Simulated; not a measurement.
**C on a two-dimensional sheet of NbSeS of the 1H type: a line through a two-coordinate scan**

One line of a two-coordinate grid on C on a two-dimensional sheet of NbSeS of the 1H type (3 atoms of substrate and one adsorbate in a 1 × 1 cell): position of C4 along the long diagonal of the hexagonal surface cell, from above S2 is varied, at height of C4 above the plane of S2 = 0.84 Å.

Method: DFT PBE+D3(BJ), scalar-relativistic, plane waves, PAW.

29 further runs of the same task are left out: 29 set aside as unsound or not needed.

### 1 The structure to begin with

The structure is monoclinic, space group Cm (No. 8). The conventional cell has a = 5.850 Å, b = 3.377 Å, c = 20.243 Å, α = 90.00°, β = 90.00°, γ = 90.00°. Around Nb (site symmetry m) lie 3 S at 2.46 Å and 3 Se at 2.61 Å. Around S (site symmetry m) lie 1 C at 1.55 Å. Se (site symmetry m) is surrounded by 3 Nb at 2.61 Å. C (site symmetry m) has 1 S at 1.55 Å as nearest neighbours.

Coordinates:

```
CELL_PARAMETERS angstrom
3.37737 0.00000 0.00000
-1.68868 2.92489 0.00000
0.00000 0.00000 20.24271
ATOMIC_POSITIONS crystal
Nb 0.00000 0.00000 0.28331
S 0.33333 0.66667 0.35779
Se 0.33333 0.66667 0.19760
C 0.55556 0.44444 0.39929
```

This is the geometry of the first run shown, built on a cell relaxed beforehand with the same method.

### 2 The scan

Atoms count from 1 in the order of the input.

C is moved along a line over the surface and along the normal, above a rigid substrate.

The axes are (1) position of C4 along the long diagonal of the hexagonal surface cell, from above S2: 9 values from 0.00 to 5.20 Å, periodic; (2) height of C4 above the plane of S2: 8 values from −0.30 to 3.57 Å.

Nothing else is relaxed. Points are written as (first, second).

### 3 Grid point (1.30 Å, 0.84 Å)

The cell repeats along c, and a dipole correction in the vacuum removes the field between the copies.

Input file input.yaml:

```yaml
crystal:
  lattice:
    - [3.3773692121, 0.0, 0.0]
    - [-1.688684606, 2.9248875357, 0.0]
    - [0.0, 0.0, 20.2427109261]
  atoms:
    - { symbol: Nb, position: [0.0, 0.0, 0.2833078999] }
    - { symbol: S, position: [0.3333333333, 0.6666666667, 0.3577935264] }
    - { symbol: Se, position: [0.3333333333, 0.6666666667, 0.1976019919] }
    - { symbol: C, position: [0.5555555556, 0.4444444444, 0.3992899447], spin: 2.0 }
basis:
  ecutwfc: 420
kpoints:
  mp_grid: { grid: [9, 9, 1] }
hamiltonian:
  xc: pbe
  dispersion: d3bj
scf:
  occupations: { method: gaussian, width: 0.1 }
output:
  forces: true
  eigenvalues: true
  populations: true
magnetization:
  spin_polarized: true
efield:
  axis: 3
  dipole_correction: true
  ramp_width: 0.04
```

On the command line:

```console
$ dft run input.yaml --threads 1 --pin off --max-ram 3072MiB --backend cpu --events-out ev --progress --plain --runs-dir out
```

The log of the run, cut to the lines that bear on the results:

```text
Warning: RAYON_NUM_THREADS=1 ignored (pool sized by the plan → 1); use --threads N
[...]
Pseudopotentials: kind: paw
Pseudopotential: Nb, paw, valence charge 13, recommended cutoff 420 eV (normal), Nb.paw
Pseudopotential: S, paw, valence charge 6, recommended cutoff 420 eV (normal), S.paw
Pseudopotential: Se, paw, valence charge 16, recommended cutoff 420 eV (normal), Se.paw
Pseudopotential: C, paw, valence charge 4, recommended cutoff 420 eV (normal), C.paw
Functional definition: PBE
[...]
Crystal: 4 atoms, lattice volume = 199.966 Å³
Basis set: ecut = 420 eV, 3919 PW (Γ), exchange–correlation on 48×48×288 points (8 copies of the dense FFT grid, shifted against one another)
Bands: 25, of which v1, the nominal top of the filled ones, is band 20 counted from 1 (19 counted from 0)
Symmetry: 2 space group operations
k-points: 25 of 81 (time reversal used)
[...]
WARN: the starting moments were not kept: the SCF closed with an absolute magnetisation of 9.3e-6 μB, where they sum to 2 μB in size (1 site). That is at most 0.1 of that sum. Measured as dr2_m measures the in/out step, that magnetisation stands 1.0e-11 eV from none, at or under the [...]
Free energy (F): -11172.807766 eV
[...]
E sigma→0 (E₀):  -11172.804556 eV
Entropy (-TS):   -0.006418 eV (-1.605 meV/atom)
Fermi energy:    0.277349 eV
Dipole field:    D = -0.033199 V/Å  (p = -0.036688 e·Å, saw-weighted, corrected)
Work function:   Φ+ = 5.6426 eV   Φ− = 4.9705 eV
Levels:          The Fermi level and band energies are counted from a zero that moves with the ramp; work functions are not
[...]
--- Forces (eV/Å), atoms counted from 1 ---
  atom   1  Nb     0.31101212    -0.17956293    -0.31207276
  atom   2  S     -2.99194269     1.72739892    -1.30024023
  atom   3  Se     0.06101693    -0.03522814    -0.01106783
  atom   4  C      2.61991178    -1.51260677     1.62338922
[...]
--- Band table (eV; the first three rows and the last of 50) ---
[... band rows left out ...]
[...]
--- Löwdin populations: 4 sites ---
  site symbol       q [e]    m [muB]
     0     Nb     12.8321     0.0000
     1      S      5.2800     0.0000
     2     Se     16.0408    -0.0000
     3      C      4.5155     0.0000
  spilling = 0.008505 (of n_electrons = 39.000000)
```

It took 27 s on 1 thread of Intel Xeon Platinum 8488C (Sapphire Rapids), shared host; peak memory 0.59 GiB.

Read from this run: work function 5.64 eV (top face), 4.97 eV (bottom face); dipole along +c -0.037 e·Å per cell.

### 4 The run at (1.95 Å, 0.84 Å)

Edit input.yaml of step 3 so:

```diff
@@ -9,3 +9,3 @@
     - { symbol: Se, position: [0.3333333333, 0.6666666667, 0.1976019919] }
-    - { symbol: C, position: [0.5555555556, 0.4444444444, 0.3992899447], spin: 2.0 }
+    - { symbol: C, position: [0.6666666667, 0.3333333333, 0.3992899447], spin: 2.0 }
 basis:
```

On the command line:

```console
$ dft run input.yaml --threads 1 --pin off --max-ram 3072MiB --backend cpu --events-out ev --progress --plain --runs-dir out
```

The log of the run:

```text
Warning: RAYON_NUM_THREADS=1 ignored (pool sized by the plan → 1); use --threads N
Engine: dft, x86_64-unknown-linux-gnu
[... 6 set-up lines as earlier in the session ...]
  parameter kappa = 0.804
  parameter beta = 0.06672455060314922
  exchange = pbe_x(kappa = kappa, mu = beta*pi^2/3)
  correlation = pbe_c(beta = beta)
Crystal: 4 atoms, lattice volume = 199.966 Å³
Basis set: ecut = 420 eV, 3919 PW (Γ), exchange–correlation on 48×48×288 points (8 copies of the dense FFT grid, shifted against one another)
Bands: 25, of which v1, the nominal top of the filled ones, is band 20 counted from 1 (19 counted from 0)
Symmetry: 6 space group operations
k-points: 12 of 81 (time reversal used)
Non-local potential: Nb, projectors of the file, l = 0: 3, l = 1: 2, l = 2: 2, l = 3: 1
Non-local potential: S, projectors of the file, l = 0: 2, l = 1: 2, l = 2: 2
Non-local potential: Se, projectors of the file, l = 0: 2, l = 1: 2, l = 2: 3, l = 3: 1
Non-local potential: C, projectors of the file, l = 0: 2, l = 1: 2, l = 2: 1
PAW form: soft (Blöchl's): semilocal exchange-correlation on the pseudo side does not see the compensation charge
PAW one-centre angular grid: Nb, 590 points (default); XC on 64 Gauss nodes
PAW one-centre angular grid: S, 110 points (default); XC on 64 Gauss nodes
PAW one-centre angular grid: Se, 590 points (default); XC on 64 Gauss nodes
PAW one-centre angular grid: C, 110 points (default); XC on 64 Gauss nodes
Initial density: superposition of atomic densities (neutral atoms: chi_scale 0, normalization atom)
Starting moments: Σ|m| = 2 μB on 1 of 4 sites
Initial wavefunctions: pseudopotential atomic-orbital guess
Functional: x = pbe(κ = 0.804, μ = 0.2195149727645171), c = pbe(β = 0.06672455060314922)
SCF iter   1: F=—  HF=-11173.506615 eV  |F-HF|=—  |Δ(HF+E_count)|=         —  Δρ=2.64e-2 (↑2.64e-2 ↓2.63e-2)  dr2=3.99e0  dr2_m=7.84e-1  M=0.286 μB ∫|m|=0.420 μB  β_m=0.35  ethr=3.10e-3  p=-0.000 e·Å  D=-7.64e-6 V/Å  ΔV_dip=0.00 eV  dr2_dipole=2.37e-1  V_vac-E_F(+/−)=5.39/5.39 eV  ⟨swp⟩=8.9  Hψ=3250  notcnv=0
Mixer restart at iter 1: flushing history
efield: sawtooth ramp at fractional position 0.7784 (placed from the atoms, in the widest stretch of the axis that holds none; the zero of the levels goes with the place), width 0.0400; the density the first Hamiltonian is built on has a dipole p = -0.000 e·Å; the dipole correction subtracts the counter field D = -7.64e-6 V/Å, which shifts the + side's vacuum level by +0.00 eV against the − side's; the planar-averaged density in the ramp window peaks in size at 8.8e-6 e/Å³
preconditioner: auto → LDOS  [metal: Δε(μ)=0.041 eV  Ē_g=8.817 eV  σ=0.100 eV  W_gap=0.23  n_scr=12 (ndim 8)  ℏωp=12.0 eV  f_vac=0.630  D(μ)=1.24/eV (n_scr^D=6)]
spin=Collinear: LDOS preconditioning applied to the charge; magnetization (m = ρ↑ − ρ↓) channel mixes plain (no charge-response kernel on spin).
SCF iter   2: F=—  HF=-11172.744981 eV  |F-HF|=—  |Δ(HF+E_count)|=   7.62e-1  Δρ=1.77e-2 (↑1.77e-2 ↓1.73e-2)  dr2=7.40e-1  dr2_m=4.19e-1  M=0.192 μB ∫|m|=0.311 μB  β_m=0.34  ethr=3.10e-3  p=0.019 e·Å  D=1.74e-2 V/Å  ΔV_dip=-0.35 eV  dr2_dipole=9.99e-3  V_vac-E_F(+/−)=5.24/5.59 eV  ⟨swp⟩=2.3  Hψ=1042  notcnv=0  defer=18  κ⁻¹=1.0e0(r=1)
preconditioner: auto → none  [insulator: Δε(μ)=0.112 eV  Ē_g=8.496 eV  σ=0.100 eV  W_gap=0.56  n_scr=12 (ndim 8)  ℏωp=12.0 eV  f_vac=0.633  D(μ)=1.35/eV (n_scr^D=6)  ε∞_Penn≈3.0]
density mixer auto → broyden: gapped, with few screened modes (density of states about μ 1.04 of a free-electron gas's, 12 screened modes)
SCF iter   3: F=—  HF=-11172.562348 eV  |F-HF|=—  |Δ(HF+E_count)|=   1.83e-1  Δρ=1.05e-2 (↑1.05e-2 ↓8.85e-3)  dr2=4.84e-1  dr2_m=1.36e-1  M=0.107 μB ∫|m|=0.182 μB  β_m=0.35  ethr=1.90e-3  p=-0.027 e·Å  D=-2.42e-2 V/Å  ΔV_dip=0.49 eV  dr2_dipole=1.25e-1  V_vac-E_F(+/−)=5.29/4.80 eV  ⟨swp⟩=2.2  Hψ=1014  notcnv=0  defer=18  κ⁻¹=4.1e-1(r=2)
SCF iter   4: F=—  HF=-11172.498701 eV  |F-HF|=—  |Δ(HF+E_count)|=   6.36e-2  Δρ=8.43e-3 (↑6.44e-3 ↓8.43e-3)  dr2=3.53e-1  dr2_m=7.68e-2  M=0.051 μB ∫|m|=0.124 μB  β_m=0.34  ethr=1.24e-3  p=0.027 e·Å  D=2.43e-2 V/Å  ΔV_dip=-0.49 eV  dr2_dipole=7.25e-2  V_vac-E_F(+/−)=4.84/5.33 eV  ⟨swp⟩=2.4  Hψ=925  notcnv=0  defer=18  κ⁻¹=5.4e-2(r=3)
SCF iter   5: F=—  HF=-11172.467182 eV  |F-HF|=—  |Δ(HF+E_count)|=   3.15e-2  Δρ=5.33e-3 (↑5.33e-3 ↓4.59e-3)  dr2=3.32e-2  dr2_m=3.53e-2  M=0.043 μB ∫|m|=0.092 μB  β_m=0.30  ethr=9.04e-4  p=-0.001 e·Å  D=-9.95e-4 V/Å  ΔV_dip=0.02 eV  dr2_dipole=1.44e-4  V_vac-E_F(+/−)=5.26/5.24 eV  ⟨swp⟩=2.1  Hψ=752  notcnv=0  defer=18  κ⁻¹=8.6e-3(r=4)
SCF iter   6: F=—  HF=-11172.432355 eV  |F-HF|=—  |Δ(HF+E_count)|=   3.48e-2  Δρ=1.30e-3 (↑1.02e-3 ↓1.30e-3)  dr2=1.14e-2  dr2_m=1.48e-3  M=-0.002 μB ∫|m|=0.027 μB  β_m=0.37  ethr=8.52e-5  p=-0.005 e·Å  D=-4.18e-3 V/Å  ΔV_dip=0.08 eV  dr2_dipole=4.93e-4  V_vac-E_F(+/−)=5.24/5.15 eV  ⟨swp⟩=2.9  Hψ=1428  notcnv=0  defer=16  κ⁻¹=4.7e-4(r=5)
SCF iter   7: F=—  HF=-11172.429182 eV  |F-HF|=—  |Δ(HF+E_count)|=   3.17e-3  Δρ=8.06e-4 (↑8.06e-4 ↓6.71e-4)  dr2=5.52e-3  dr2_m=4.29e-4  M=-0.006 μB ∫|m|=0.020 μB  β_m=0.43  ethr=2.91e-5  p=-0.002 e·Å  D=-1.62e-3 V/Å  ΔV_dip=0.03 eV  dr2_dipole=3.53e-4  V_vac-E_F(+/−)=5.25/5.22 eV  ⟨swp⟩=2.0  Hψ=832  notcnv=0  defer=16  κ⁻¹=9.4e-5(r=6)
SCF iter   8: F=—  HF=-11172.428563 eV  |F-HF|=—  |Δ(HF+E_count)|=   6.19e-4  Δρ=3.73e-4 (↑3.03e-4 ↓3.73e-4)  dr2=1.83e-3  dr2_m=5.39e-5  M=-0.001 μB ∫|m|=0.010 μB  β_m=0.31  ethr=1.41e-5  p=-0.004 e·Å  D=-3.76e-3 V/Å  ΔV_dip=0.08 eV  dr2_dipole=7.27e-5  V_vac-E_F(+/−)=5.26/5.18 eV  ⟨swp⟩=2.5  Hψ=949  notcnv=0  defer=16  κ⁻¹=6.1e-5(r=7)
SCF iter   9: F=—  HF=-11172.428296 eV  |F-HF|=—  |Δ(HF+E_count)|=   2.67e-4  Δρ=1.05e-4 (↑9.04e-5 ↓1.05e-4)  dr2=1.07e-4  dr2_m=9.06e-6  M=-0.000 μB ∫|m|=0.005 μB  β_m=0.30  ethr=4.70e-6  p=-0.004 e·Å  D=-3.68e-3 V/Å  ΔV_dip=0.07 eV  dr2_dipole=2.09e-5  V_vac-E_F(+/−)=5.27/5.19 eV  ⟨swp⟩=2.0  Hψ=663  notcnv=0  defer=16  κ⁻¹=1.9e-6(r=8)
SCF iter  10: F=—  HF=-11172.428294 eV  |F-HF|=—  |Δ(HF+E_count)|=   2.09e-6  Δρ=7.71e-5 (↑6.97e-5 ↓7.71e-5)  dr2=8.52e-5  dr2_m=2.74e-6  M=0.000 μB ∫|m|=0.003 μB  β_m=0.41  ethr=2.76e-7  p=-0.004 e·Å  D=-3.21e-3 V/Å  ΔV_dip=0.06 eV  dr2_dipole=2.46e-7  V_vac-E_F(+/−)=5.26/5.20 eV  ⟨swp⟩=2.1  Hψ=862  notcnv=0  defer=16  κ⁻¹=1.8e-6(r=8)
SCF iter  11: F=—  HF=-11172.428287 eV  |F-HF|=—  |Δ(HF+E_count)|=   7.45e-6  Δρ=2.89e-5 (↑2.89e-5 ↓2.59e-5)  dr2=5.68e-6  dr2_m=9.84e-7  M=0.000 μB ∫|m|=0.002 μB  β_m=0.45  ethr=2.18e-7  p=-0.003 e·Å  D=-3.12e-3 V/Å  ΔV_dip=0.06 eV  dr2_dipole=8.37e-7  V_vac-E_F(+/−)=5.26/5.20 eV  ⟨swp⟩=2.2  Hψ=744  notcnv=0  defer=16  κ⁻¹=2.1e-7(r=8)
SCF iter  12: F=—  HF=-11172.428289 eV  |F-HF|=—  |Δ(HF+E_count)|=   1.75e-6  Δρ=1.12e-5 (↑1.12e-5 ↓1.01e-5)  dr2=9.37e-7  dr2_m=1.22e-7  M=0.000 μB ∫|m|=0.001 μB  β_m=0.79  ethr=1.46e-8  p=-0.004 e·Å  D=-3.25e-3 V/Å  ΔV_dip=0.07 eV  dr2_dipole=1.01e-7  V_vac-E_F(+/−)=5.26/5.20 eV  ⟨swp⟩=2.0  Hψ=897  notcnv=0  defer=16  κ⁻¹=5.6e-7(r=8)
SCF iter  13: F=—  HF=-11172.428289 eV  |F-HF|=—  |Δ(HF+E_count)|=   2.35e-8  Δρ=4.40e-6 (↑4.40e-6 ↓4.12e-6)  dr2=6.91e-8  dr2_m=1.92e-8  M=0.000 μB ∫|m|=0.001 μB  β_m=1.00  ethr=2.40e-9  p=-0.004 e·Å  D=-3.22e-3 V/Å  ΔV_dip=0.07 eV  dr2_dipole=5.74e-9  V_vac-E_F(+/−)=5.26/5.20 eV  ⟨swp⟩=2.2  Hψ=786  notcnv=0  defer=16  κ⁻¹=7.0e-7(r=8)
SCF iter  14: F=—  HF=-11172.428289 eV  |F-HF|=—  |Δ(HF+E_count)|=   2.67e-9  Δρ=1.67e-6 (↑1.33e-6 ↓1.67e-6)  dr2=8.41e-9  dr2_m=1.86e-9  M=0.000 μB ∫|m|=0.000 μB  β_m=1.00  ethr=1.77e-10  p=-0.004 e·Å  D=-3.21e-3 V/Å  ΔV_dip=0.07 eV  dr2_dipole=3.15e-10  V_vac-E_F(+/−)=5.26/5.20 eV  ⟨swp⟩=2.6  Hψ=1078  notcnv=0  defer=16  κ⁻¹=2.6e-7(r=8)
SCF iter  15: F=—  HF=-11172.428289 eV  |F-HF|=—  |Δ(HF+E_count)|=   4.72e-9  Δρ=1.15e-6 (↑1.07e-6 ↓1.15e-6)  dr2=1.12e-9  dr2_m=1.53e-9  M=0.000 μB ∫|m|=0.000 μB  β_m=0.68  ethr=2.16e-11  p=-0.004 e·Å  D=-3.21e-3 V/Å  ΔV_dip=0.07 eV  dr2_dipole=3.16e-11  V_vac-E_F(+/−)=5.26/5.20 eV  ⟨swp⟩=2.2  Hψ=951  notcnv=0  defer=16  κ⁻¹=5.0e-8(r=8)
SCF iter  16: F=—  HF=-11172.428289 eV  |F-HF|=—  |Δ(HF+E_count)|=   6.69e-9  Δρ=8.58e-7 (↑8.58e-7 ↓8.50e-7)  dr2=5.50e-10  dr2_m=1.02e-9  M=0.000 μB ∫|m|=0.000 μB  β_m=0.30  ethr=2.88e-12  p=-0.004 e·Å  D=-3.21e-3 V/Å  ΔV_dip=0.07 eV  dr2_dipole=3.42e-11  V_vac-E_F(+/−)=5.26/5.20 eV  ⟨swp⟩=2.9  Hψ=1113  notcnv=0  defer=16  κ⁻¹=1.6e-7(r=8)
SCF iter  17: F=—  HF=-11172.428289 eV  |F-HF|=—  |Δ(HF+E_count)|=   1.01e-8  Δρ=3.48e-7 (↑2.64e-7 ↓3.48e-7)  dr2=3.51e-10  dr2_m=1.35e-10  M=-0.000 μB ∫|m|=0.000 μB  β_m=0.80  ethr=1.41e-12  p=-0.004 e·Å  D=-3.21e-3 V/Å  ΔV_dip=0.07 eV  dr2_dipole=7.60e-11  V_vac-E_F(+/−)=5.26/5.20 eV  ⟨swp⟩=3.6  Hψ=1388  notcnv=0  defer=16  κ⁻¹=4.7e-7(r=8)
SCF iter  18: F=—  HF=-11172.428289 eV  |F-HF|=—  |Δ(HF+E_count)|=   1.20e-9  Δρ=2.76e-7 (↑2.00e-7 ↓2.76e-7)  dr2=9.45e-11  dr2_m=1.00e-10  M=-0.000 μB ∫|m|=0.000 μB  β_m=1.00  ethr=1.00e-12  p=-0.004 e·Å  D=-3.21e-3 V/Å  ΔV_dip=0.07 eV  dr2_dipole=2.42e-11  V_vac-E_F(+/−)=5.26/5.20 eV  ⟨swp⟩=6.8  Hψ=2398  notcnv=0  κ⁻¹=1.0e-6(r=8)
SCF iter  19: F=-11172.428289 eV  HF=-11172.428289 eV  |F-HF|=3.82e-11  |Δ(HF+E_count)|=  1.33e-10  Δρ=1.66e-7 (↑1.66e-7 ↓9.42e-8)  dr2=7.31e-11  dr2_m=2.90e-11  M=-0.000 μB ∫|m|=0.000 μB  ethr=1.00e-12  p=-0.004 e·Å  D=-3.21e-3 V/Å  ΔV_dip=0.07 eV  dr2_dipole=1.39e-11  V_vac-E_F(+/−)=5.26/5.20 eV  ⟨swp⟩=2.0  Hψ=1121  notcnv=0
SCF 1 converged in 19 iterations: F = -11172.428289 eV  dr2 = 7.31e-11
WARN: the starting moments were not kept: the SCF closed with an absolute magnetisation of 1.3e-5 μB, where they sum to 2 μB in size (1 site). That is at most 0.1 of that sum. Measured as dr2_m measures the in/out step, that magnetisation stands 8.0e-11 eV from none, at or under the dr2_threshold of 1.0e-7 eV: it is no larger than a step whose dr2_m would equal this threshold. The system may hold no moment; this SCF shows only that its start led to no more than that. To try another start: raise the starting moments (crystal.atoms[].spin, magnetization.per_species, magnetization.initial_magnetization, or on a non-collinear deck that types none of these the spinor_matrix: blocks that start its atoms; where the total moment is fixed, keep their sum and leave initial_magnetization as it is; typed ones take the place of any that the run laid by itself, positive ones on a crystal's lanthanoids without a Hubbard term where scf.initial_density.shell_occupations: [] is typed) or, if the notice of its spin-set hold's release reads "site moments contracting" or "site moments show no strong build", lengthen the hold (scf.mixing.spin_hold: { on: { confirm: 4 } }). Each may lead to a state that holds a moment. A second SCF, from the converged charge density, with the starting moments and any scf.initial_density.shell_occupations laid on it anew, would have followed, and was not run: the deck does not ask for one (magnetization.retry_lost_moments is false, the default). To let it run, set magnetization.retry_lost_moments: true and run the deck again, where that key's refused combinations let it; where memory then withholds it, that run's warning says so.
this state was not tested for a lower state beside it, because the mixer in use, unlike msr1, does not test its closes by its own steps (another_mixer; see scf.mixing.algorithm and scf.lower_state_search)
SCF converged after 19 iterations
Magnetization: -0.0000 μB (19.5000 up, 19.5000 down)
Absolute magnetization: 0.0000 μB (∫|ρ↑−ρ↓|, with the PAW one-centre terms)
Spin contamination: 0.0000 ħ² per cell (⟨S²⟩ above its minimum at these occupations)
Per-site moments (μB) at R_I (Å): [(-8.522487277288654e-8, 1.0167636610270445), (1.3500439224174363e-7, 0.8758034235441131), (-3.492196447867669e-10, 1.076629324779191), (-7.685091773532104e-6, 0.8758034235441131)]
Free energy (F): -11172.428289 eV
Harris-Foulkes:  -11172.428289 eV  (|F-HF|=3.82e-11)
Internal energy: -11172.420383 eV  (E = F + TS)
E sigma→0 (E₀):  -11172.424336 eV
Entropy (-TS):   -0.007906 eV (-1.976 meV/atom)
Fermi energy:    0.307810 eV
Dipole field:    D = -0.003218 V/Å  (p = -0.003556 e·Å, saw-weighted, corrected)
Work function:   Φ+ = 5.2631 eV   Φ− = 5.1980 eV
Levels:          The Fermi level and band energies are counted from a zero that moves with the ramp; work functions are not
--- Per-component energies (eV) ---
  E_band       = -887.867982
  E_kinetic    = 700.110334
  E_local      = -29054.749516  (includes V_loc(G=0)·N_el)
  E_nonlocal   = -418.648791
  E_hartree    = 14119.606645
  E_xc         = -423.294124
  E_vxc        = -456.064576  (∫ρ·V_xc dr)
  E_paw        = -5682.302280  (= ΣΔE_a)
  E_vpaw       = 102.339399  (= ΣTr[D̂ρ^β])
  E_aug_tail   = -0.000565  (compensation charges beyond the density's cutoff)
  E_efield     = 0.000006  (sawtooth field / dipole correction)
  E_vefield    = -0.068442  (∫n·V_field dr)
  E_ewald      = 9588.066548
  E_disp       = -1.208639  (pairwise vdW)
  E_smearing   = -0.007906  (= −TS)
  E_closure    = 0.000000  (closes the sum)
  Σ components = -11172.428289   (vs F -11172.428289, Δ=0.00e0)
--- Forces (eV/Å), atoms counted from 1 ---
  atom   1  Nb    -0.00000000    -0.00000000    -0.67637517
  atom   2  S      0.00000000     0.00000000     2.06627280
  atom   3  Se     0.00000000    -0.00000000     0.22784139
  atom   4  C     -0.00000000    -0.00000000    -1.61774389
  max |Σ_I F_I| component: 4.88e-6 eV/Å
--- Band table (eV; the first three rows and the last of 24) ---
  k-point 0 ↑: bands = ["-54.8073", "-47.0814", "-47.0814", "-47.0546", "-47.0546", "-47.0438", "-31.0330", "-30.7815", "-30.7815", "-16.5566", "-13.2400", "-8.3849", "-4.4244", "-4.4244", "-3.9367", "-1.4024", "-1.1324", "-1.1324", "-0.9090", "-0.7694", "-0.7694", "1.1285", "2.7581", "2.7581", "3.7312"]
  k-point 1 ↑: bands = ["-54.8037", "-47.0814", "-47.0810", "-47.0547", "-47.0547", "-47.0437", "-31.0234", "-30.8234", "-30.7907", "-16.4057", "-13.1280", "-8.4596", "-5.3165", "-4.6071", "-3.6210", "-1.9987", "-1.3238", "-1.3128", "-0.6045", "-0.3470", "0.0336", "0.8685", "2.5417", "2.6458", "3.6495"]
  k-point 2 ↑: bands = ["-54.7946", "-47.0813", "-47.0801", "-47.0549", "-47.0548", "-47.0432", "-30.9996", "-30.9277", "-30.8140", "-15.9778", "-12.8236", "-8.9975", "-6.0850", "-5.0279", "-3.5939", "-2.8324", "-1.6486", "-1.3420", "-0.4595", "0.0733", "0.1111", "1.6167", "2.5696", "2.7595", "3.7352"]
  k-point 11 ↓: bands = ["-54.7725", "-47.0795", "-47.0795", "-47.0555", "-47.0549", "-47.0422", "-31.0500", "-30.9962", "-30.9392", "-14.3324", "-11.8935", "-11.3678", "-7.2659", "-5.4093", "-4.2684", "-3.2927", "-3.2638", "-2.3190", "0.2973", "1.5950", "1.7788", "1.9150", "2.8365", "3.6980", "4.4250"]
--- Löwdin populations: 4 sites ---
  site symbol       q [e]    m [muB]
     0     Nb     12.8296     0.0000
     1      S      5.4479     0.0000
     2     Se     16.0468     0.0000
     3      C      4.3965    -0.0000
  spilling = 0.007160 (of n_electrons = 39.000000)
```

It took 17 s on 1 thread of Intel Xeon Platinum 8488C (Sapphire Rapids), shared host; peak memory 0.54 GiB.

From the log: work function 5.26 eV (top face), 5.20 eV (bottom face).

(Continued in part 2 of 4.)
